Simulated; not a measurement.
**YAl2N3: a trial structure relaxed**

Where does this trial cell of YAl2N3 go when cell and atoms are let free?

Computed with an electronic-structure code (DFT PBE, scalar-relativistic, plane waves, PAW, unless a step's input says otherwise).

### Step 1. The starting structure

Symmetry: P6_3mc, No. 186, hexagonal system. The conventional cell has a = 3.457 Å, b = 3.457 Å, c = 16.593 Å, α = 90.00°, β = 90.00°, γ = 120.00°. Y (site symmetry 3m) has 4 N at 2.09 to 2.13 Å as nearest neighbours. Around Al (site symmetry 3m) lie 4 N at 2.09 to 2.13 Å. N (site symmetry 3m) has 4 Al at 2.09 to 2.13 Å as nearest neighbours. N (site symmetry 3m) has 3 Al at 2.09 Å and 1 Y at 2.13 Å as nearest neighbours. N (site symmetry 3m) has 3 Y at 2.09 Å and 1 Al at 2.13 Å as nearest neighbours.

As a file:

```
Y Al N
1.0
     3.45657    0.00000    0.00000
    -1.72828    2.99348    0.00000
     0.00000    0.00000   16.59285
Y Al N
2 4 6
Direct
  0.33333 0.66667 0.33333
  0.66667 0.33333 0.83333
  0.33333 0.66667 0.00000
  0.33333 0.66667 0.66667
  0.66667 0.33333 0.16667
  0.66667 0.33333 0.50000
  0.33333 0.66667 0.12833
  0.33333 0.66667 0.46167
  0.33333 0.66667 0.79500
  0.66667 0.33333 0.29500
  0.66667 0.33333 0.62833
  0.66667 0.33333 0.96167
```

The start is an ordering of an alloy on its end members' structure types: elements ordered on the sites of the AlN type, Al/Y on Al (P6_3mc, No. 186).

### Step 2. A first look at the guess

input.yaml

```yaml
crystal:
  lattice:
    - [3.45656799, 0.0, 0.0]
    - [-1.72828399, 2.99347569, 0.0]
    - [0.0, 0.0, 16.59284839]
  atoms:
    - { symbol: "Y", position: [0.33333333, 0.66666667, 0.33333333] }
    - { symbol: "Y", position: [0.66666667, 0.33333333, 0.83333333] }
    - { symbol: Al, position: [0.33333333, 0.66666667, 0.0] }
    - { symbol: Al, position: [0.33333333, 0.66666667, 0.66666667] }
    - { symbol: Al, position: [0.66666667, 0.33333333, 0.16666667] }
    - { symbol: Al, position: [0.66666667, 0.33333333, 0.5] }
    - { symbol: "N", position: [0.33333333, 0.66666667, 0.12833333] }
    - { symbol: "N", position: [0.33333333, 0.66666667, 0.46166666] }
    - { symbol: "N", position: [0.33333333, 0.66666667, 0.795] }
    - { symbol: "N", position: [0.66666667, 0.33333333, 0.295] }
    - { symbol: "N", position: [0.66666667, 0.33333333, 0.62833333] }
    - { symbol: "N", position: [0.66666667, 0.33333333, 0.96166666] }
basis:
  ecutwfc: 420
kpoints:
  mp_grid: { grid: [6, 6, 1] }
hamiltonian:
  xc: pbe
scf:
  occupations: { method: gaussian, width: 0.1 }
  lower_state_search: "off"
output:
  forces: true
  stress: true
  eigenvalues: true
```

Launch:

```sh
> dft run input.yaml --threads 1 --pin off --max-ram 2560MiB --backend cpu --events-out ev --progress --plain --runs-dir out
```

Log:

```text
Warning: RAYON_NUM_THREADS=1 ignored (pool sized by the plan → 1); use --threads N
Engine: dft, x86_64-unknown-linux-gnu
Pseudopotentials: kind: paw
Pseudopotential: Y, paw, valence charge 11, recommended cutoff 420 eV (normal), Y.paw
Pseudopotential: Al, paw, valence charge 3, recommended cutoff 420 eV (normal), Al.paw
Pseudopotential: N, paw, valence charge 5, recommended cutoff 420 eV (normal), N.paw
Functional definition: PBE
  parameter kappa = 0.804
  parameter beta = 0.06672455060314922
  exchange = pbe_x(kappa = kappa, mu = beta*pi^2/3)
  correlation = pbe_c(beta = beta)
Crystal: 12 atoms, lattice volume = 171.689 Å³
Basis set: ecut = 420 eV, 3361 PW (Γ), exchange–correlation on 48×48×240 points (8 copies of the dense FFT grid, shifted against one another)
Bands: 44, of which v1, the nominal top of the filled ones, is band 32 counted from 1 (31 counted from 0)
Symmetry: 12 space group operations
Space group: P63mc (ITA 186), of the structure as read, at distance tolerance 5.6e-5 Å
k-points: 7 of 36
Non-local potential: Y, projectors of the file, l = 0: 3, l = 1: 2, l = 2: 2, l = 3: 1
Non-local potential: Al, projectors of the file, l = 0: 2, l = 1: 2, l = 2: 1
Non-local potential: N, projectors of the file, l = 0: 2, l = 1: 2, l = 2: 1
PAW form: soft (Blöchl's): semilocal exchange-correlation on the pseudo side does not see the compensation charge
PAW one-centre angular grid: Y, 590 points (default); XC on 64 Gauss nodes
PAW one-centre angular grid: Al, 110 points (default); XC on 64 Gauss nodes
PAW one-centre angular grid: N, 110 points (default); XC on 64 Gauss nodes
Initial density: superposition of atomic densities (neutral atoms: chi_scale 0, normalization atom), corrected by the library's trained network
Initial wavefunctions: pseudopotential atomic-orbital guess
Functional: x = pbe(κ = 0.804, μ = 0.2195149727645171), c = pbe(β = 0.06672455060314922)
SCF iter   1: F=—  HF=-12162.968042 eV  |F-HF|=—  |Δ(HF+E_count)|=         —  Δρ=2.57e-3  dr2=1.04e-2  ethr=1.77e-3  ⟨swp⟩=6.4  Hψ=1337  notcnv=0  defer=1
preconditioner: auto → Resta (q_TF=auto, 2.315 Å⁻¹)  ε∞=3.9  [insulator: Δε(μ)=1.666 eV  Ē_g=12.992 eV  σ=0.100 eV  W_gap=1.00  n_scr=42 (ndim 8)  ℏωp=22.0 eV  f_vac=0.000  D(μ)=0.00/eV (n_scr^D=0)  ε∞_Penn≈3.9]
SCF iter   2: F=—  HF=-12162.968268 eV  |F-HF|=—  |Δ(HF+E_count)|=   2.26e-4  Δρ=1.18e-3  dr2=1.90e-3  ethr=1.63e-5  ⟨swp⟩=2.3  Hψ=567  notcnv=0  defer=2
SCF iter   3: F=—  HF=-12162.968775 eV  |F-HF|=—  |Δ(HF+E_count)|=   5.06e-4  Δρ=2.35e-4  dr2=1.16e-4  ethr=2.97e-6  ⟨swp⟩=2.1  Hψ=386  notcnv=0
automatic band count: iteration 3 solves 40 bands in place of 44: the levels show a gap, and the empty bands left out lie too high to hold charge; the band table lists the bands solved (type scf.n_extra_bands for more)
SCF iter   4: F=—  HF=-12162.968829 eV  |F-HF|=—  |Δ(HF+E_count)|=   5.43e-5  Δρ=5.29e-5  dr2=7.52e-6  ethr=1.81e-7  ⟨swp⟩=2.0  Hψ=376  notcnv=0
SCF iter   5: F=—  HF=-12162.968757 eV  |F-HF|=—  |Δ(HF+E_count)|=   7.14e-5  Δρ=1.42e-5  dr2=4.21e-7  ethr=1.18e-8  ⟨swp⟩=2.0  Hψ=456  notcnv=0
SCF iter   6: F=-12162.968758 eV  HF=-12162.968758 eV  |F-HF|=5.59e-9  |Δ(HF+E_count)|=   2.82e-7  Δρ=3.16e-6  dr2=1.75e-8  ethr=1.56e-10  ⟨swp⟩=8.3  Hψ=1211  notcnv=0
SCF 1 converged in 6 iterations: F = -12162.968758 eV  dr2 = 1.75e-8
SCF converged after 6 iterations
Free energy (F): -12162.968758 eV
Harris-Foulkes:  -12162.968758 eV  (|F-HF|=5.59e-9)
Internal energy: -12162.968758 eV  (E = F + TS)
E sigma→0 (E₀):  -12162.968758 eV
Fermi energy:    7.656726 eV
--- Per-component energies (eV) ---
  E_band       = -172.621189
  E_kinetic    = 1491.442121
  E_local      = -3384.560175  (includes V_loc(G=0)·N_el)
  E_nonlocal   = 409.155071
  E_hartree    = 1261.295044
  E_xc         = -870.453757
  E_vxc        = -978.156021  (∫ρ·V_xc dr)
  E_paw        = -8280.920232  (= ΣΔE_a)
  E_vpaw       = -233.094726  (= ΣTr[D̂ρ^β])
  E_aug_tail   = 0.000561  (compensation charges beyond the density's cutoff)
  E_ewald      = -2788.927391
  E_smearing   = -0.000000  (= −TS)
  E_closure    = 0.000000  (closes the sum)
  Σ components = -12162.968758   (vs F -12162.968758, Δ=0.00e0)
--- Forces (eV/Å), atoms counted from 1 ---
  atom   1  Y      0.00000000    -0.00000000    -0.86760993
  atom   2  Y     -0.00000000     0.00000000    -0.86760993
  atom   3  Al     0.00000000    -0.00000000     0.98556986
  atom   4  Al     0.00000000    -0.00000000     0.05656117
  atom   5  Al     0.00000000     0.00000000     0.05656117
  atom   6  Al     0.00000000     0.00000000     0.98556986
  atom   7  N      0.00000000    -0.00000000    -0.02660374
  atom   8  N     -0.00000000    -0.00000000     3.40310647
  atom   9  N      0.00000000    -0.00000000    -3.55109791
  atom  10  N     -0.00000000     0.00000000    -3.55109791
  atom  11  N     -0.00000000     0.00000000    -0.02660374
  atom  12  N     -0.00000000     0.00000000     3.40310647
  max |Σ_I F_I| component: 1.48e-4 eV/Å
--- Stress (GPa, compression-positive) ---
       -5.389774       0.000000       0.000000
        0.000000      -5.389774       0.000000
        0.000000      -0.000000      -7.686129
  P = ⅓ Tr σ = -6.1552 GPa (-61.552 kbar)
--- Band table (eV; the first three rows and the last of 7) ---
  k-point 0: bands = ["-32.2338", "-32.2338", "-12.9119", "-12.9111", "-12.1857", "-12.1857", "-12.1857", "-12.1857", "-6.7543", "-6.5734", "-6.1514", "-5.8646", "-4.8409", "-4.7436", "2.2984", "2.6109", "3.9754", "4.4233", "5.1812", "5.1812", "5.1962", "5.1962", "5.7303", "5.7303", "5.7563", "5.7563", "5.9957", "6.1156", "6.1520", "6.1520", "6.1600", "6.1600", "8.5020", "9.5295", "9.7216", "10.6220", "12.5484", "12.5956", "13.4923", "13.4923"]
  k-point 1: bands = ["-32.2080", "-32.2080", "-12.8870", "-12.8864", "-12.5122", "-12.5122", "-12.2457", "-12.2457", "-6.5196", "-6.3703", "-5.9343", "-5.7107", "-4.5552", "-4.4912", "2.4734", "2.8372", "3.6814", "4.0710", "4.4159", "4.5397", "5.1031", "5.2120", "5.2716", "5.3597", "5.4612", "5.5426", "5.5873", "5.7647", "5.9958", "6.0831", "6.1987", "6.2850", "9.8231", "10.4413", "10.5877", "11.3877", "12.4238", "12.4502", "12.8427", "13.1042"]
  k-point 2: bands = ["-32.1558", "-32.1558", "-13.2022", "-13.2022", "-12.7065", "-12.7062", "-12.3625", "-12.3625", "-5.9867", "-5.8881", "-5.5294", "-5.4020", "-4.1348", "-4.1164", "2.2514", "2.4741", "2.7269", "2.9489", "3.8549", "3.8668", "4.7461", "4.9566", "5.0401", "5.0957", "5.3660", "5.4936", "5.6573", "5.9025", "6.1409", "6.3601", "6.3986", "6.4808", "10.5004", "10.7791", "10.9512", "11.1717", "11.4658", "12.1575", "12.4990", "13.0160"]
  k-point 6: bands = ["-32.1162", "-32.1162", "-13.3303", "-13.3303", "-12.7760", "-12.7760", "-12.6419", "-12.6419", "-5.4435", "-5.4435", "-5.2363", "-5.2363", "-3.8083", "-3.8083", "2.3693", "2.3693", "2.8190", "2.8190", "3.0118", "3.1200", "3.7982", "4.0073", "4.8117", "4.8117", "5.1872", "5.1872", "6.0058", "6.0058", "6.1121", "6.2734", "6.5668", "6.5668", "10.3660", "10.4552", "11.7580", "11.7580", "11.9583", "12.2746", "12.8644", "12.9378"]
```

It took 3.3 s on 1 thread of AMD EPYC 7R43 (Zen 3), shared host; peak memory 0.42 GiB.

The probe gives pressure -6.2 GPa, largest force 3.55 eV/Å, gap on this mesh 1.70 eV. A guess like this is first relaxed loosely on the coarse mesh.

[end of part 1 of 4]
